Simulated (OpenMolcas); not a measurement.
**Al: a chain of runs**

Wanted: a series of 9 runs (ROHF/def2-SVP, CASSCF(3,4)/def2-SVP, CASPT2(3,4)/def2-SVP, CASPT2[IPEA 0](3,4)/def2-SVP, SC-NEVPT2(3,4)/def2-SVP, PC-NEVPT2(3,4)/def2-SVP, MC-PDFT[tPBE](3,4)/def2-SVP, MC-PDFT[ftPBE](3,4)/def2-SVP, and more) of Al. 

The results are computed with OpenMolcas 26.06.

70 further runs of the same task are left out: 70 set aside as unsound or not needed.

### Step 1. A single-point energy at ROHF/def2-SVP (run 1)

Contents of step1.input:

```
* Al Hartree-Fock
>>> EXPORT MOLCAS_PRINT=2

&GATEWAY
  BasLib=$CurrDir
  BasisSet
  Al.def2-SVP....
  Al1 0.000000 0.000000 0.000000 angstrom
  End of Basis

&SEWARD

&SCF
  UHF
  Spin=2
  PrOrbitals=1 1

&RASSCF
  FileOrb=$Project.UnaOrb
  Spin=2
  Nactel=1 0 0
  Inactive=6
  Ras2=1
  OutOrbitals=Canonical
  OrbListing=Few
```

The basis set def2-SVP is read from a file made from the Basis Set Exchange's data (not shown).

Launch:

```bash
export MOLCAS_MEM=1860
pymolcas step1.input > step1.log
```

Output:

```text
--- Start Module: gateway ---
[...]
--- Stop Module: gateway /rc=_RC_ALL_IS_WELL_ ---
[...]
      Basis functions           18
[...]
--- Start Module: scf ---
[...]
       Convergence after   8 Iterations
[...]
::    Total SCF energy                               -241.7893366379
[...]
      Total spin, S                                     0.5040268417
[...]
--- Stop Module: scf /rc=_RC_ALL_IS_WELL_ ---
--- Start Module: rasscf ---
[...]
      Number of active orbitals                  1
[...]
      Spin quantum number                      0.5
[...]
      Active orbitals                            1
[...]
      Number of CSFs                             1
[...]
      Number of root(s) required                 1
[...]
      Convergence after  7 iterations
[...]
      printout of CI-coefficients larger than  0.05 for root  1
      energy=    -241.786889
      conf/sym  1     Coeff  Weight
             1  u   1.00000 1.00000
      Natural orbitals and occupation numbers for root  1
      sym 1:   1.000000
      ************************************************************************************************************************
      *                                                    Final results                                                     *
[...]
::    RASSCF root number  1 Total energy:   -241.78688950
[...]
      Total electronic charge=   13.000000
      Total            charge=   -0.000000
[...]
      Dipole Moment (debye):
      Origin of the operator (angstrom)=    0.0000    0.0000    0.0000
                   X= -6.0154E-14               Y=  2.2601E-14               Z= -2.3919E-13           Total=  2.4767E-13
      Quadrupole Moment (debye*angstrom):
[...]
--- Stop Module: rasscf /rc=_RC_ALL_IS_WELL_ ---
[...]
```

Run time: 3.9 s. Hardware: 1 thread of AMD EPYC 7R43 (Zen 3), shared host; peak memory 0.37 GiB.

### Step 2. The Al atom: the energy at CASSCF(3,4)/def2-SVP (run 2)

Contents of step2.inp:

```
* Al CASSCF
&GATEWAY
BasLib
$CurrDir
BasisSet
Al.def2-SVP....
Al1 0.000000 0.000000 0.000000 angstrom
End of Basis
&SEWARD
&RASSCF
FileOrb
$CurrDir/step1.RasOrb
Spin
2
Nactel
3 0 0
Inactive
5
Ras2
4
OrbListing
Few
```

The basis set def2-SVP is read from a file made from the Basis Set Exchange's data (not shown).

Run the same way, it converges to -241.81034 Eh (log not shown).

Runs 3 to 8 aren't shown in full; the table further down has their settings and results.

### Step 3. The Al atom: the energy at MRCI(3,4)/def2-SVP (run 9)

Contents of step9.input:

```
* Al MRCI
&GATEWAY
BASLIB = $CurrDir
BASISSET
Al.def2-SVP....
Al1 0.000000 0.000000 0.000000 angstrom
End of Basis
&SEWARD
&RASSCF
FILEORB = $CurrDir/step2.RasOrb
SPIN = 2
NACTEL = 3 0 0
INACTIVE = 5
RAS2 = 4
ORBLISTING = Few
&MOTRA
LUMORB
FROZEN = 5
&GUGA
ELECTRONS = 3
SPIN = 2
INACTIVE = 0
ACTIVE = 4
CIALL = 1
&MRCI
SDCI
```

The basis set def2-SVP is read from a file made from the Basis Set Exchange's data (not shown).

Launch:

```bash
export MOLCAS_MEM=1860
pymolcas step9.input > step9.log
```

Output:

```text
--- Start Module: gateway ---
[...]
--- Stop Module: gateway /rc=_RC_ALL_IS_WELL_ ---
[...]
      Basis functions           18
[...]
      Number of active orbitals                  4
[...]
      Spin quantum number                      0.5
[...]
      Active orbitals                            4
[...]
      Number of CSFs                            20
[...]
      Number of root(s) required                 1
[...]
      Convergence after  4 iterations
[...]
      printout of CI-coefficients larger than  0.05 for root  1
      energy=    -241.810336
      conf/sym  1111     Coeff  Weight
             1  2u00  -0.97802 0.95652
            15  0u20  -0.14745 0.02174
            18  0u02  -0.14745 0.02174
      Natural orbitals and occupation numbers for root  1
      sym 1:   1.913037   1.000000   0.043482   0.043482
      ************************************************************************************************************************
      *                                                    Final results                                                     *
[...]
::    RASSCF root number  1 Total energy:   -241.81033623
[...]
      Dipole Moment (debye):
      Origin of the operator (angstrom)=    0.0000    0.0000    0.0000
                   X= -7.0150E-13               Y=  6.2684E-14               Z= -2.0440E-13           Total=  7.3335E-13
      Quadrupole Moment (debye*angstrom):
[...]
      *** WARNING: Default frozen orbitals is overwritten by user input.
      *** Default values:   2
[...]
--- Start Module: guga ---
[...]
--- Stop Module: guga /rc=_RC_ALL_IS_WELL_ ---
--- Start Module: mrci ---
[...]
       (But an ACPF correction will be computed)
       USE THE DEFAULT ACPF G-VALUE GFAC=  0.66666666666666663
[...]
                      CI ENERGY:  -241.83360788
[...]
                ACPF CORRECTION:    -0.00019892
[...]
      Total electronic charge=   13.000000
      Total            charge=    0.000000
[...]
     ACPF CORRECTION:     -0.00019892
[...]
  CI State   1     Total energy:   -241.83360788     QDav:     -0.00060714     QACPF:     -0.00019892
[...]
--- Stop Module: mrci /rc=_RC_ALL_IS_WELL_ ---
[...]
```

Run time: 3 s. Hardware: 1 thread of AMD EPYC 7R43 (Zen 3), shared host; peak memory 0.37 GiB.

### Step 4. The series

```
run                         level   active rule  inactive  energy (Eh)  dipole moment (D) of the reference  wall time
  1                 ROHF/def2-SVP             –         –  -241.786890                                0.00      3.9 s
  2          CASSCF(3,4)/def2-SVP  full valence         5  -241.810336                                0.00      2.9 s
  3          CASPT2(3,4)/def2-SVP  full valence         5  -241.825461                                0.00      3.3 s
  4  CASPT2[IPEA 0](3,4)/def2-SVP  full valence         5  -241.828508                                0.00        3 s
  5       SC-NEVPT2(3,4)/def2-SVP  full valence         5  -241.826938                                0.00      2.7 s
  6       PC-NEVPT2(3,4)/def2-SVP  full valence         5  -241.826990                                0.00      2.8 s
  7   MC-PDFT[tPBE](3,4)/def2-SVP  full valence         5  -242.138678                                0.00      3.3 s
  8  MC-PDFT[ftPBE](3,4)/def2-SVP  full valence         5  -242.195956                                0.00      3.3 s
  9            MRCI(3,4)/def2-SVP  full valence         5  -241.833608                                0.00        3 s
```

### Step 5. Summary of results

| quantity | value |
| --- | --- |
| Al atom, run 9: total energy | -241.83361 Eh |
| Al atom, run 9: dipole moment (CASSCF density) | 0.00 D |

Below the ROHF energy at the same shape and in the same basis (def2-SVP): CASSCF(3,4) -23.4 mEh; CASPT2(3,4) -38.6 mEh; CASPT2[IPEA 0](3,4) -41.6 mEh; SC-NEVPT2(3,4) -40.0 mEh; PC-NEVPT2(3,4) -40.1 mEh; MRCI(3,4) -46.7 mEh. Active-space methods hold only the correlation inside their space unless a perturbation or CI step follows. All runs together took 28 s, the longest 3.9 s.
